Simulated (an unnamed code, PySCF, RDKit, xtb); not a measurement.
# CH3Cl3SZr: which of the isomers drawn lies lowest?

A sample of isomers of CH3Cl3SZr is drawn. Aim: find which of them has the lowest free energy at 298.15 K, then its properties. The sample is small against all isomers, and the most stable one of this formula need not be in it. One structure proposed beforehand is put among the starts (marked given), to see whether the search confirms or beats it.

The funnel: GFN2-xTB relaxations, single points with a density functional, relaxations at PBE0-D4/def2-SVP, harmonic vibrations (at GFN2-xTB), and a last energy at a higher level. All values are calculated.

1 further run of the same task is left out (set aside as unsound or not needed).

### Step 1. Possible bonding patterns

Isomers were drawn by moving bonds and hydrogen atoms under normal valences; this is a sample, not all of them. O–O, O–halogen and N–halogen bonds and N–N–N chains are not drawn. That gives 1 candidate.

```csv
label,SMILES,spin
c658,C[S][Zr]([Cl])([Cl])[Cl],singlet
```

Candidates are built by distance geometry, with a force field where one applies, in up to four conformers (letters a to d). 4 more come from a given structure, shaken or with two atoms exchanged.

### Step 2. Cheap relaxation of all starts

All 8 starts are relaxed the same way. One of them, c404 (given structure shaken), in full:

start.xyz

```xyz
9
c404
C     -0.264610    -1.145635     1.225612
Cl    -1.771630     0.192263    -2.315455
Cl     1.593304     2.266910    -2.193109
Cl     0.050699     2.505284     0.988020
S      1.567512    -0.922430     0.237807
Zr     0.092779     1.169408    -1.175499
H      0.332993    -1.234205     1.699353
H     -0.851151    -0.680473     1.013423
H     -0.809208    -1.605516     0.122459
```

Launch:

```
$ xtb start.xyz --gfn 2 --opt
```

Standard output, cut to the lines that bear on the results:

```text
* xtb version 6.7.1
[...]
          :  # basis functions                  57          :
[...]
          :  # electrons                        38          :
[...]
          :  Hamiltonian                  GFN2-xTB          :
[...]
          :  net charge                          0          :
          :  unpaired electrons                  0          :
[...]
   *** convergence criteria satisfied after 25 iterations ***
[...]
   *** GEOMETRY OPTIMIZATION CONVERGED AFTER 38 ITERATIONS ***
[...]
   *** convergence criteria satisfied after 3 iterations ***
[...]
         ::                     SUMMARY                     ::
         :::::::::::::::::::::::::::::::::::::::::::::::::::::
         :: total energy             -22.395422260164 Eh    ::
         :: gradient norm              0.000658083992 Eh/a0 ::
         :: HOMO-LUMO gap              1.671171409970 eV    ::
         ::.................................................::
         :: SCC energy               -22.491974341530 Eh    ::
         :: -> isotropic ES            0.056744600207 Eh    ::
         :: -> anisotropic ES         -0.006021997592 Eh    ::
         :: -> anisotropic XC          0.003022954193 Eh    ::
         :: -> dispersion             -0.008773322487 Eh    ::
         :: repulsion energy           0.096552081366 Eh    ::
         :: add. restraining           0.000000000000 Eh    ::
         :: total charge              -0.000000000000 e     ::
         :::::::::::::::::::::::::::::::::::::::::::::::::::::
[...]
        19        2.0000           -0.3973177             -10.8116 (HOMO)
        20                         -0.3359033              -9.1404 (LUMO)
[...]
     #   Z          covCN         q      C6AA      α(0)
     1   6          3.996    -0.080    21.946     6.655
     2  17          0.735    -0.345   109.997    16.042
     3  17          0.735    -0.326   109.366    15.996
     4  17          0.735    -0.347   110.080    16.048
     5  16          1.770    -0.285   153.360    20.844
     6  40          3.271     1.077   101.536    24.247
     7   1          0.925     0.104     1.746     2.066
     8   1          0.927     0.101     1.773     2.082
     9   1          0.924     0.101     1.780     2.087
[...]
     #   Z sym  total        # sym  WBO       # sym  WBO       # sym  WBO
 ---------------------------------------------------------------------------
     1   6      3.977 --     5      0.997     7      0.972     9      0.940
                             8      0.917     6      0.119
     2  17      1.156 --     6      1.021
     3  17      1.190 --     6      1.060
     4  17      1.152 --     6      1.015
     5  16      2.338 --     6      1.182     1      0.997
     6  40      4.487 --     5      1.182     3      1.060     2      1.021
                             4      1.015     1      0.119
     7   1      0.989 --     1      0.972
     8   1      0.990 --     1      0.917
     9   1      0.990 --     1      0.940
 ---------------------------------------------------------------------------
[...]
molecular dipole:
                 x           y           z       tot (Debye)
 q only:       -0.121      -1.094       0.839
   full:       -0.348      -0.319       0.317       1.445
molecular quadrupole (traceless):
[...]
          | TOTAL ENERGY              -22.395422260164 Eh   |
          | GRADIENT NORM               0.000658083992 Eh/α |
          | HOMO-LUMO GAP               1.671171409970 eV   |
           -------------------------------------------------
[...]
```

### Step 3. What the search left

8 of the 8 relaxations converged; the search merged 6 into others by its test of bonds and energy. 2 distinct structures remain:

```csv
label,start,SMILES after,spin,energy (kcal/mol)
c030,altered,C[S][Zr]([Cl])([Cl])[Cl],singlet,0.0
c179,altered,[CH3][S][Zr]([Cl])([Cl])[Cl] ‡,triplet,58.7
```

‡ marks the bonded skeleton alone, with all bonds drawn single: no Lewis structure was assigned that passes a check against the bond lengths.

GFN2-xTB has no spin polarisation, so it can't rank spin states and is rough for open shells.

### Step 4. Second filter: single points

A choice of the minima (the low ones first, few conformers of a pattern, up to a cap) and the lowest that fell apart get a single point at r2SCAN-D4/def2-SVP on the tight-binding geometry, and one at HF/STO-3G for comparison. Some singlets are also tried as triplets at the same geometry (label ending in t). The first, c030:

input.yaml

```yaml
crystal:
  periodic: [false, false, false]
  atoms:
    - {symbol: C, position_ang: [-0.040488, -0.996509, 1.193918]}
    - {symbol: Cl, position_ang: [-1.523194, 0.174792, -1.939127]}
    - {symbol: Cl, position_ang: [1.626999, 2.068339, -2.498146]}
    - {symbol: Cl, position_ang: [-0.362277, 2.497246, 0.611274]}
    - {symbol: S, position_ang: [1.481182, -0.781706, 0.161810]}
    - {symbol: Zr, position_ang: [0.333876, 1.028171, -0.964282]}
    - {symbol: H, position_ang: [0.106269, -1.887289, 1.803463]}
    - {symbol: H, position_ang: [-0.161711, -0.122757, 1.843426]}
    - {symbol: H, position_ang: [-0.911447, -1.136309, 0.540772]}
basis:
  gaussian:
    orbitals: def2-SVP
output: {orbitals: {seedname: orbitals}}
scf:
  lower_state_search: off
hamiltonian:
  xc: r2scan
  dispersion: d4
```

Launch:

```
$ dft run input.yaml --threads 2 --pin off --max-ram 6090MiB --events-out events.jsonl --progress --plain --runs-dir runs
```

Standard output, cut to the lines that bear on the results:

```text
Warning: RAYON_NUM_THREADS=2 ignored (pool sized by the plan → 2); use --threads N
Functional definition: r2SCAN
  name "r2SCAN"
[...]
1400 factors; their error is unknown
[...]
mean field -50758.73641864 eV, -1865.3491578776 hartree, gradient 7.2e-6 eV, S^2 0.000000; 0 other end points of the search recorded, 0 dependent functions left out
reference -50758.73644937 eV, -1865.3491590070 hartree; 44, 44 occupied and 88, 88 virtual orbitals, 1400 factors
Total energy: -50758.82601285 eV, -1865.3524504043 hartree
Checks for a lower state left out: stability, starts, cluster_reference, orbital_swaps, neighbouring_geometries, increment
```

It took 4.2 s on 2 threads of Arm Neoverse V2, shared host; peak memory 0.18 GiB.

Relative energies in kcal/mol, each column from its lowest structure that stays in one piece:

```csv
label,SMILES,spin,GFN2-xTB,HF/STO-3G,r2SCAN-D4/def2-SVP
c030,C[S][Zr]([Cl])([Cl])[Cl],singlet,0.0,0.0,0.0
c179,[CH3][S][Zr]([Cl])([Cl])[Cl] ‡,triplet,58.7,60.4,77.0
c030t,C[S][Zr]([Cl])([Cl])[Cl],triplet,–,–,92.0
```

‡ marks the bonded skeleton alone, with all bonds drawn single: no Lewis structure was assigned that passes a check against the bond lengths.

### Step 5. Third filter: density-functional geometries

3 candidates are relaxed at PBE0-D4/def2-SVP (chosen among the lowest in one piece, with other spins of them). The first, c030:

input.yaml: that of step 4 with these lines changed.

```diff
@@ -15,7 +15,8 @@
     orbitals: def2-SVP
-output: {orbitals: {seedname: orbitals}}
+hamiltonian:
+  xc: pbe0
+  dispersion: d4
 scf:
   lower_state_search: off
-hamiltonian:
-  xc: r2scan
-  dispersion: d4
+relax:
+  f_tol: 0.006
```

Launch:

```
$ dft run input.yaml --threads 2 --pin off --max-ram 6090MiB --events-out events.jsonl --progress --plain --runs-dir runs
```

Standard output:

```text
Warning: RAYON_NUM_THREADS=2 ignored (pool sized by the plan → 2); use --threads N
The last accepted step is kept in runs//last_step.txt (removed where the run ends without a failure and the disk answers)
Functional definition: PBE0
  name "PBE0"
  parameter a = 0.25
  parameter kappa = 0.804
  parameter beta = 0.06672455060314922
  exchange = (1 - a)*pbe_x(kappa = kappa, mu = beta*pi^2/3) + a*exact_x
  correlation = pbe_c(beta = beta)
these checks for a lower state are left out or cut short: stability, starts, cluster_reference, orbital_swaps, neighbouring_geometries, increment
1367 factors; integrals over basis functions are off by at most 2.4e-4 eV
mean field evaluation 1: about -50740.8591 eV, gradient 3.4e1 eV
mean field evaluation 2: about -50738.4660 eV, gradient 4.5e1 eV
mean field evaluation 4: about -50743.7131 eV, gradient 3.7e0 eV
mean field evaluation 8: about -50743.7938 eV, gradient 1.2e-1 eV
mean field evaluation 16: about -50743.7938 eV, gradient 1.1e-5 eV
mean field -50743.79384619 eV, -1864.8000284685 hartree, gradient 4.1e-6 eV, S^2 0.000000; 0 other end points of the search recorded, 0 dependent functions left out
the calculation of the forces begins
reference -50743.79390892 eV, -1864.8000307738 hartree; 44, 44 occupied and 88, 88 virtual orbitals, 1367 factors
relax step   1: F+E_penalty+E_count = -50744.11714562 eV  Δ(F+E_penalty+E_count) = +0.000e0 eV  max|allowed force component| = 1.127e0 eV/Å  Δτ_max = 0.0000 Å  (16 SCF iters, accepted)
these checks for a lower state are left out or cut short: stability, starts, cluster_reference, orbital_swaps, neighbouring_geometries, increment
1367 factors; integrals over basis functions are off by at most 2.5e-4 eV
mean field -50743.97960569 eV, -1864.8068550043 hartree, gradient 7.9e-6 eV, S^2 0.000000; 0 other end points of the search recorded, 0 dependent functions left out
the calculation of the forces begins
reference -50743.97966875 eV, -1864.8068573217 hartree; 44, 44 occupied and 88, 88 virtual orbitals, 1367 factors
relax step   2: F+E_penalty+E_count = -50744.28765514 eV  Δ(F+E_penalty+E_count) = -1.705e-1 eV  max|allowed force component| = 3.164e-1 eV/Å  Δτ_max = 0.1945 Å  (21 SCF iters, accepted)
these checks for a lower state are left out or cut short: stability, starts, cluster_reference, orbital_swaps, neighbouring_geometries, increment
1367 factors; integrals over basis functions are off by at most 2.5e-4 eV
mean field evaluation 32: about -50744.0058 eV, gradient 1.8e-6 eV
mean field -50744.00584591 eV, -1864.8078193148 hartree, gradient 2.8e-6 eV, S^2 0.000000; 0 other end points of the search recorded, 0 dependent functions left out
the calculation of the forces begins
reference -50744.00590884 eV, -1864.8078216274 hartree; 44, 44 occupied and 88, 88 virtual orbitals, 1367 factors
relax step   3: F+E_penalty+E_count = -50744.31645915 eV  Δ(F+E_penalty+E_count) = -2.880e-2 eV  max|allowed force component| = 1.904e-1 eV/Å  Δτ_max = 0.0996 Å  (20 SCF iters, accepted)
[... from here on, the SCF cycles and remarks between the steps are left out ...]
relax step   4: F+E_penalty+E_count = -50744.32280871 eV  Δ(F+E_penalty+E_count) = -6.350e-3 eV  max|allowed force component| = 1.107e-1 eV/Å  Δτ_max = 0.0818 Å  (20 SCF iters, accepted)
relax step   5: F+E_penalty+E_count = -50744.32492692 eV  Δ(F+E_penalty+E_count) = -2.118e-3 eV  max|allowed force component| = 6.814e-2 eV/Å  Δτ_max = 0.0715 Å  (20 SCF iters, accepted)
relax step   6: F+E_penalty+E_count = -50744.32576876 eV  Δ(F+E_penalty+E_count) = -8.418e-4 eV  max|allowed force component| = 8.638e-2 eV/Å  Δτ_max = 0.0539 Å  (21 SCF iters, accepted)
relax step   7: F+E_penalty+E_count = -50744.32643501 eV  Δ(F+E_penalty+E_count) = -6.662e-4 eV  max|allowed force component| = 3.526e-2 eV/Å  Δτ_max = 0.0571 Å  (21 SCF iters, accepted)
relax step   8: F+E_penalty+E_count = -50744.32700606 eV  Δ(F+E_penalty+E_count) = -5.710e-4 eV  max|allowed force component| = 6.621e-3 eV/Å  Δτ_max = 0.0406 Å  (21 SCF iters, accepted)
relax step   9: F+E_penalty+E_count = -50744.31862238 eV  Δ(F+E_penalty+E_count) = +8.384e-3 eV  max|allowed force component| = 4.900e-1 eV/Å  Δτ_max = 0.1953 Å  (19 SCF iters, rejected (line search))
relax step  10: F+E_penalty+E_count = -50744.32752499 eV  Δ(F+E_penalty+E_count) = -5.189e-4 eV  max|allowed force component| = 1.255e-2 eV/Å  Δτ_max = 0.0459 Å  (21 SCF iters, accepted)
relax step  11: F+E_penalty+E_count = -50744.32816165 eV  Δ(F+E_penalty+E_count) = -6.367e-4 eV  max|allowed force component| = 1.449e-1 eV/Å  Δτ_max = 0.0977 Å  (20 SCF iters, accepted)
relax step  12: F+E_penalty+E_count = -50744.32889919 eV  Δ(F+E_penalty+E_count) = -7.375e-4 eV  max|allowed force component| = 1.051e-1 eV/Å  Δτ_max = 0.0378 Å  (21 SCF iters, accepted)
relax step  13: F+E_penalty+E_count = -50744.32898612 eV  Δ(F+E_penalty+E_count) = -8.692e-5 eV  max|allowed force component| = 2.373e-1 eV/Å  Δτ_max = 0.1492 Å  (19 SCF iters, accepted)
relax step  14: F+E_penalty+E_count = -50744.33173202 eV  Δ(F+E_penalty+E_count) = -2.746e-3 eV  max|allowed force component| = 1.329e-1 eV/Å  Δτ_max = 0.0264 Å  (21 SCF iters, accepted)
relax step  15: F+E_penalty+E_count = -50744.33289620 eV  Δ(F+E_penalty+E_count) = -1.164e-3 eV  max|allowed force component| = 7.018e-2 eV/Å  Δτ_max = 0.0535 Å  (21 SCF iters, accepted)
relax step  16: F+E_penalty+E_count = -50744.33485858 eV  Δ(F+E_penalty+E_count) = -1.962e-3 eV  max|allowed force component| = 6.168e-2 eV/Å  Δτ_max = 0.0574 Å  (21 SCF iters, accepted)
relax step  17: F+E_penalty+E_count = -50744.32642598 eV  Δ(F+E_penalty+E_count) = +8.433e-3 eV  max|allowed force component| = 5.537e-1 eV/Å  Δτ_max = 0.1874 Å  (21 SCF iters, rejected (line search))
relax step  18: F+E_penalty+E_count = -50744.33607489 eV  Δ(F+E_penalty+E_count) = -1.216e-3 eV  max|allowed force component| = 2.300e-2 eV/Å  Δτ_max = 0.0567 Å  (21 SCF iters, accepted)
relax step  19: F+E_penalty+E_count = -50744.33620753 eV  Δ(F+E_penalty+E_count) = -1.326e-4 eV  max|allowed force component| = 1.492e-1 eV/Å  Δτ_max = 0.0978 Å  (20 SCF iters, accepted)
relax step  20: F+E_penalty+E_count = -50744.33700165 eV  Δ(F+E_penalty+E_count) = -7.941e-4 eV  max|allowed force component| = 3.609e-2 eV/Å  Δτ_max = 0.0191 Å  (22 SCF iters, accepted)
relax step  21: F+E_penalty+E_count = -50744.33713403 eV  Δ(F+E_penalty+E_count) = -1.324e-4 eV  max|allowed force component| = 3.838e-3 eV/Å  Δτ_max = 0.0151 Å  (15 SCF iters, accepted)
relax step  22: F+E_penalty+E_count = -50744.33718820 eV  Δ(F+E_penalty+E_count) = -5.417e-5 eV  max|allowed force component| = 8.401e-3 eV/Å  Δτ_max = 0.0295 Å  (21 SCF iters, accepted)
relax step  23: F+E_penalty+E_count = -50744.33711878 eV  Δ(F+E_penalty+E_count) = +6.942e-5 eV  max|allowed force component| = 1.897e-2 eV/Å  Δτ_max = 0.0200 Å  (21 SCF iters, rejected (line search))
relax step  24: F+E_penalty+E_count = -50744.33720796 eV  Δ(F+E_penalty+E_count) = -1.976e-5 eV  max|allowed force component| = 8.790e-3 eV/Å  Δτ_max = 0.0046 Å  (14 SCF iters, accepted)
these checks for a lower state are left out or cut short: stability, starts, cluster_reference, orbital_swaps, neighbouring_geometries, increment
1367 factors; integrals over basis functions are off by at most 4.9e-4 eV
mean field -50744.02155405 eV, -1864.8083965782 hartree, gradient 1.7e-6 eV, S^2 0.000000; 0 other end points of the search recorded, 0 dependent functions left out
the calculation of the forces begins
reference -50744.02161800 eV, -1864.8083989283 hartree; 44, 44 occupied and 88, 88 virtual orbitals, 1367 factors
relax step  25: F+E_penalty+E_count = -50744.33721879 eV  Δ(F+E_penalty+E_count) = -1.083e-5 eV  max|allowed force component| = 4.420e-4 eV/Å  Δτ_max = 0.0018 Å  (14 SCF iters, accepted)
Total energy: -50744.33728274 eV, -1864.8199993934 hartree
Atom 0 at     0.018839    -0.947359     1.242681 Å, force     0.000192    -0.000442    -0.000180 eV/Å
Atom 1 at    -1.467428    -0.147195    -2.067148 Å, force    -0.000184    -0.000107    -0.000127 eV/Å
Atom 2 at     1.738362     1.955252    -2.514739 Å, force    -0.000080     0.000045     0.000102 eV/Å
Atom 3 at    -0.639767     2.622021     0.451673 Å, force     0.000101    -0.000086    -0.000201 eV/Å
Atom 4 at     1.533790    -0.538636     0.294984 Å, force     0.000092     0.000142     0.000007 eV/Å
Atom 5 at     0.258678     1.011554    -0.990638 Å, force     0.000100     0.000098     0.000192 eV/Å
Atom 6 at    -0.201375    -2.015458     1.117298 Å, force    -0.000071     0.000065     0.000128 eV/Å
Atom 7 at     0.186639    -0.709763     2.301183 Å, force    -0.000131    -0.000013    -0.000053 eV/Å
Atom 8 at    -0.878529    -0.386436     0.917812 Å, force    -0.000018     0.000297     0.000132 eV/Å
Dipole moment:    -0.118698    -0.267413     0.333109 e Å
Checks for a lower state left out: stability, starts, cluster_reference, orbital_swaps, neighbouring_geometries, increment
```

It took 1.9 min on 2 threads of Arm Neoverse V2, shared host; peak memory 0.31 GiB.

Energy change by step (eV): 0.0000, -0.1705, -0.1993, -0.2057, -0.2078, -0.2086, -0.2093, -0.2099, -0.2015, -0.2104, -0.2110, -0.2118, -0.2118, -0.2146, -0.2158, -0.2177, -0.2093, -0.2189, -0.2191, -0.2199, -0.2200, -0.2200, -0.2200, -0.2201, -0.2201.

After the run. Bond lengths: C1–S5 1.833 Å, Cl2–Zr6 2.341 Å, Cl3–Zr6 2.324 Å, Cl4–Zr6 2.341 Å, S5–Zr6 2.384 Å, C1–H7 1.098 Å, C1–H8 1.098 Å, C1–H9 1.107 Å. Some angles: C1–S5–Zr6 89.0°, Cl2–Zr6–Cl3 111.6°, Cl2–Zr6–Cl4 109.9°, Cl2–Zr6–S5 108.7°, Cl3–Zr6–Cl4 111.7°, Cl3–Zr6–S5 106.1°, Cl4–Zr6–S5 108.7°, S5–C1–H7 108.9°, S5–C1–H8 108.9°, S5–C1–H9 113.9°.

### Step 6. The relaxed candidates

```csv
label,spin,r2SCAN-D4/def2-SVP (kcal/mol),"PBE0-D4/def2-SVP, relaxed (kcal/mol)",time
c030,singlet,0.0,0.0,1.9 min
c179,triplet,77.0,62.9,5.3 min
c030t,triplet,92.0,62.9,3.5 min
```

c030: Bond lengths: C1–S5 1.833 Å, Cl2–Zr6 2.341 Å, Cl3–Zr6 2.324 Å, Cl4–Zr6 2.341 Å, S5–Zr6 2.384 Å, C1–H7 1.098 Å, C1–H8 1.098 Å, C1–H9 1.107 Å. Some angles: C1–S5–Zr6 89.0°, Cl2–Zr6–Cl3 111.6°, Cl2–Zr6–Cl4 109.9°, Cl2–Zr6–S5 108.7°, Cl3–Zr6–Cl4 111.7°, Cl3–Zr6–S5 106.1°, Cl4–Zr6–S5 108.7°, S5–C1–H7 108.9°, S5–C1–H8 108.9°, S5–C1–H9 113.9°.

c179: Bond lengths: C1–S5 1.796 Å, Cl2–Zr6 2.371 Å, Cl3–Zr6 2.352 Å, Cl4–Zr6 2.397 Å, S5–Zr6 2.677 Å, C1–H7 1.097 Å, C1–H8 1.102 Å, C1–H9 1.101 Å. Some angles: C1–S5–Zr6 105.4°, Cl2–Zr6–Cl3 113.3°, Cl2–Zr6–Cl4 129.7°, Cl2–Zr6–S5 86.5°, Cl3–Zr6–Cl4 111.7°, Cl3–Zr6–S5 136.3°, Cl4–Zr6–S5 76.1°, S5–C1–H7 110.2°, S5–C1–H8 107.4°, S5–C1–H9 109.1°.

c030t: Bond lengths: C1–S5 1.795 Å, Cl2–Zr6 2.381 Å, Cl3–Zr6 2.352 Å, Cl4–Zr6 2.382 Å, S5–Zr6 2.683 Å, C1–H7 1.097 Å, C1–H8 1.102 Å, C1–H9 1.102 Å. Some angles: C1–S5–Zr6 105.3°, Cl2–Zr6–Cl3 112.4°, Cl2–Zr6–Cl4 129.8°, Cl2–Zr6–S5 81.8°, Cl3–Zr6–Cl4 112.4°, Cl3–Zr6–S5 136.3°, Cl4–Zr6–S5 81.3°, S5–C1–H7 110.5°, S5–C1–H8 108.0°, S5–C1–H9 108.1°.

### Step 7. Are they minima? Harmonic frequencies

The lowest few go on as finalists. The first, c030:

start.xyz

```xyz
9
c030
C      0.018839    -0.947359     1.242681
Cl    -1.467428    -0.147195    -2.067148
Cl     1.738362     1.955252    -2.514739
Cl    -0.639767     2.622021     0.451673
S      1.533790    -0.538636     0.294984
Zr     0.258678     1.011554    -0.990638
H     -0.201375    -2.015458     1.117298
H      0.186639    -0.709763     2.301183
H     -0.878529    -0.386436     0.917812
```

Launch:

```
$ xtb start.xyz --gfn 2 --ohess tight
```

Standard output, cut to the lines that bear on the results:

```text
* xtb version 6.7.1
[...]
          :  # basis functions                  57          :
[...]
          :  # electrons                        38          :
[...]
          :  Hamiltonian                  GFN2-xTB          :
[...]
          :  net charge                          0          :
          :  unpaired electrons                  0          :
[...]
   *** convergence criteria satisfied after 16 iterations ***
[...]
   *** GEOMETRY OPTIMIZATION CONVERGED AFTER 9 ITERATIONS ***
[...]
   *** convergence criteria satisfied after 3 iterations ***
[...]
         ::                     SUMMARY                     ::
         :::::::::::::::::::::::::::::::::::::::::::::::::::::
         :: total energy             -22.394639156478 Eh    ::
         :: gradient norm              0.000155340548 Eh/a0 ::
         :: HOMO-LUMO gap              1.687722221398 eV    ::
         ::.................................................::
         :: SCC energy               -22.491179607585 Eh    ::
         :: -> isotropic ES            0.056763061611 Eh    ::
         :: -> anisotropic ES         -0.005432051028 Eh    ::
         :: -> anisotropic XC          0.003295688748 Eh    ::
         :: -> dispersion             -0.008744163204 Eh    ::
         :: repulsion energy           0.096540451107 Eh    ::
         :: add. restraining           0.000000000000 Eh    ::
         :: total charge              -0.000000000000 e     ::
         :::::::::::::::::::::::::::::::::::::::::::::::::::::
[...]
        19        2.0000           -0.3978737             -10.8267 (HOMO)
        20                         -0.3358505              -9.1390 (LUMO)
[...]
molecular dipole:
                 x           y           z       tot (Debye)
 q only:       -0.045      -0.930       1.038
   full:       -0.301      -0.307       0.437       1.559
molecular quadrupole (traceless):
[...]
          | TOTAL ENERGY              -22.394639156511 Eh   |
          | TOTAL ENTHALPY            -22.343893492502 Eh   |
          | TOTAL FREE ENERGY         -22.392844334063 Eh   |
          | GRADIENT NORM               0.000155491671 Eh/α |
[...]
```

(Part 1 of 2 ends here.)
